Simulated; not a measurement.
# LuBi3: a trial structure relaxed, part 2 of 2

The task: take a trial cell of LuBi3 to zero force and stress.

DFT PBE, scalar-relativistic, plane waves, PAW. The steps go on from the part before.

## (4) Relaxation on the finer mesh

The end of the coarse run is made exact in the group found at a tolerance of 0.06 Å and reduced to its primitive cell.

File input.yaml:

```yaml
crystal:
  lattice:
    - [0.0, 3.9404860752, 3.9404860752]
    - [3.9404860752, 0.0, 3.9404860752]
    - [3.9404860752, 3.9404860752, 0.0]
  atoms:
    - { symbol: Lu, position: [0.0, 0.0, 0.0] }
    - { symbol: Bi, position: [0.5, 0.5, 0.5] }
    - { symbol: Bi, position: [0.25, 0.25, 0.25] }
    - { symbol: Bi, position: [0.75, 0.75, 0.75] }
basis:
  ecutwfc: 420
kpoints:
  mp_grid: { grid: [10, 10, 10] }
hamiltonian:
  xc: pbe
scf:
  occupations: { method: gaussian, width: 0.1 }
output:
  forces: true
  stress: true
  eigenvalues: true
relax:
  adjacent_minimum: "off"
  f_tol: 0.01
  max_steps: 80
  cell: { stress_tol: 0.05 }
```

On the command line:

```bash
> dft run input.yaml --threads 1 --pin off --max-ram 2560MiB --backend cpu --events-out ev --progress --plain --runs-dir out
```

Standard output, cut to the lines that bear on the results:

```text
Warning: RAYON_NUM_THREADS=1 ignored (pool sized by the plan → 1); use --threads N
[...]
Pseudopotentials: kind: paw
Pseudopotential: Lu, paw, valence charge 25, recommended cutoff 420 eV (normal), Lu.paw
Pseudopotential: Bi, paw, valence charge 15, recommended cutoff 420 eV (normal), Bi.paw
Functional definition: PBE
[...]
Crystal: 4 atoms, lattice volume = 122.371 Å³
Basis set: ecut = 420 eV, 2421 PW (Γ), exchange–correlation on 80×80×80 points (8 copies of the dense FFT grid, shifted against one another)
Bands: 42, of which v1, the nominal top of the filled ones, is band 35 counted from 1 (34 counted from 0)
Symmetry: 48 space group operations
Space group: Fm-3m (ITA 225), of the structure as read, at distance tolerance 5.0e-5 Å
k-points: 47 of 1000
[...]
SCF iter   1: F=—  HF=-51922.363408 eV  |F-HF|=—  |Δ(HF+E_count)|=         —  Δρ=1.78e-3  dr2=8.60e-3  ethr=1.77e-3  ⟨swp⟩=7.3  Hψ=8151  notcnv=0
[...]
--- Stress (GPa, compression-positive) ---
        0.029037      -0.000000      -0.000000
       -0.000000       0.029037      -0.000000
       -0.000000       0.000000       0.029037
  P = ⅓ Tr σ = 0.0290 GPa (0.290 kbar)
--- Band table (eV; the first three rows and the last of 47) ---
[...]
--- Relaxed structure (2 steps of the walk, 2 accepted, 1 SCFs on fresh bases) ---
  F+E_penalty+E_count = -51922.35878824 eV   max|allowed force component| = 1.573e-16 eV/Å   (the final SCF, on the basis selected at the relaxed cell)
  cell:  # Å, volume = 122.1313 Å³
    - [1.2738430082238974e-35, 3.937908348889424, 3.937908348889424]
    - [3.937908348889424, -3.901144212685686e-35, 3.937908348889424]
    - [3.937908348889424, 3.937908348889424, -7.961518801399364e-37]
  atoms:
    - { symbol: Lu, position: [-1.9028329219675087e-35, 1.5973614160998148e-35, 1.8646489837340471e-35] }
    - { symbol: Bi, position: [0.49999999999999994, 0.49999999999999994, 0.49999999999999994] }
    - { symbol: Bi, position: [0.24999999999999997, 0.24999999999999997, 0.24999999999999997] }
    - { symbol: Bi, position: [0.75, 0.75, 0.75] }
```

It took 42 s on 1 thread of Intel Xeon at 2.70GHz, shared host; peak memory 0.55 GiB.

Step by step:

```csv
step,energy from step 1 (eV/cell),largest force component (eV/Å),pressure (GPa),volume (Å³)
1,0.0000,0.0000,-0.08,122.37
2,-0.0001,0.0000,0.03,122.13
3,0.0000,0.0000,0.03,122.13
```

Step 1 is the start. Step 3 repeats the geometry before it on a plane-wave basis chosen anew for that cell, so its energy need not be comparable with the rows above.

Lengths and angles in the start's conventional setting:

|  | before | after | change |
| --- | --- | --- | --- |
| a (Å) | 7.881 | 7.876 | -0.1 % |
| b (Å) | 7.881 | 7.876 | -0.1 % |
| c (Å) | 7.881 | 7.876 | -0.1 % |
| volume (Å³/atom) | 30.59 | 30.53 | -0.2 % |
| shortest distance (Å) | 3.413 | 3.410 | -0.1 % |
| space group (0.01 Å) | Fm-3m | Fm-3m | same |

The run keeps the 48 symmetry operations of the start, so it could not have lowered the symmetry.

## (5) Changed: no relaxation

File input.yaml:

```yaml
crystal:
  lattice:
    - [0.0, 3.9379083489, 3.9379083489]
    - [3.9379083489, 0.0, 3.9379083489]
    - [3.9379083489, 3.9379083489, 0.0]
  atoms:
    - { symbol: Lu, position: [0.0, 0.0, 0.0] }
    - { symbol: Bi, position: [0.5, 0.5, 0.5] }
    - { symbol: Bi, position: [0.25, 0.25, 0.25] }
    - { symbol: Bi, position: [0.75, 0.75, 0.75] }
basis:
  ecutwfc: 420
kpoints:
  mp_grid: { grid: [10, 10, 10] }
hamiltonian:
  xc: pbe
scf:
  occupations: { method: gaussian, width: 0.1 }
output:
  forces: true
  eigenvalues: true
  stress: true
```

On the command line:

```bash
> dft run input.yaml --threads 1 --pin off --max-ram 2560MiB --backend cpu --events-out ev --progress --plain --runs-dir out
```

Standard output, cut to the lines that bear on the results:

```text
Warning: RAYON_NUM_THREADS=1 ignored (pool sized by the plan → 1); use --threads N
[...]
[... 4 set-up lines as earlier in the session ...]
[...]
Crystal: 4 atoms, lattice volume = 122.131 Å³
Basis set: ecut = 420 eV, 2421 PW (Γ), exchange–correlation on 80×80×80 points (8 copies of the dense FFT grid, shifted against one another)
Bands: 42, of which v1, the nominal top of the filled ones, is band 35 counted from 1 (34 counted from 0)
[... 2 set-up lines as earlier in the session ...]
k-points: 47 of 1000
[...]
SCF iter   1: F=—  HF=-51922.363543 eV  |F-HF|=—  |Δ(HF+E_count)|=         —  Δρ=1.78e-3  dr2=8.55e-3  ethr=1.77e-3  ⟨swp⟩=7.3  Hψ=8150  notcnv=0
[...]
SCF iter   8: F=-51922.358788 eV  HF=-51922.358788 eV  |F-HF|=6.53e-9  |Δ(HF+E_count)|=   8.40e-8  Δρ=1.56e-6  dr2=4.40e-9  ethr=6.86e-11  ⟨swp⟩=6.6  Hψ=10114  notcnv=0
[...]
SCF converged after 8 iterations
Free energy (F): -51922.358788 eV
[...]
E sigma→0 (E₀):  -51922.351923 eV
Entropy (-TS):   -0.013730 eV (-3.432 meV/atom)
Fermi energy:    12.532294 eV
[...]
--- Forces (eV/Å), atoms counted from 1 ---
  atom   1  Lu     0.00000000    -0.00000000    -0.00000000
  atom   2  Bi     0.00000000    -0.00000000     0.00000000
  atom   3  Bi     0.00000000     0.00000000     0.00000000
  atom   4  Bi     0.00000000    -0.00000000     0.00000000
[...]
--- Stress (GPa, compression-positive) ---
        0.029039      -0.000000       0.000000
        0.000000       0.029039       0.000000
       -0.000000       0.000000       0.029039
  P = ⅓ Tr σ = 0.0290 GPa (0.290 kbar)
--- Band table (eV; the first three rows and the last of 47) ---
[...]
```

Wall time 13 s (1 thread of Intel Xeon at 2.70GHz, shared host); peak memory 0.52 GiB.

```
    run     ending  energy change  pressure (GPa)  gap (eV)  force (eV/Å)  cycles  time
 step 4  converged              0             0.0      0.00          0.00       -  42 s
variant  converged   0.0 meV/atom             0.0      0.00          0.00       8  13 s
```


## (6) What came out

What follows sums up all 2 parts. Changes of volume or cell count from the first structure of part 1.

```
                              quantity                                                                      value
symmetry at the end (tolerance 0.05 Å)                                                space group Fm-3m (No. 225)
                     conventional cell  a = 7.876 Å, b = 7.876 Å, c = 7.876 Å, α = 90.00°, β = 90.00°, γ = 90.00°
                                volume                                                              30.53 Å³/atom
              energy over the elements                                                              -0.07 eV/atom
                       gap on the mesh                                                               none (metal)
```

What this shows: The space group Fm-3m (No. 225) is kept, and the volume per atom shrinks by 16.1 % from the first guess. It lies below the elements, which doesn't yet make it stable: competing phases were not computed in this session. No finished test with a distortion of lower symmetry is shown, so the end may be a saddle point. Spin-orbit coupling is left out for Bi, Lu.
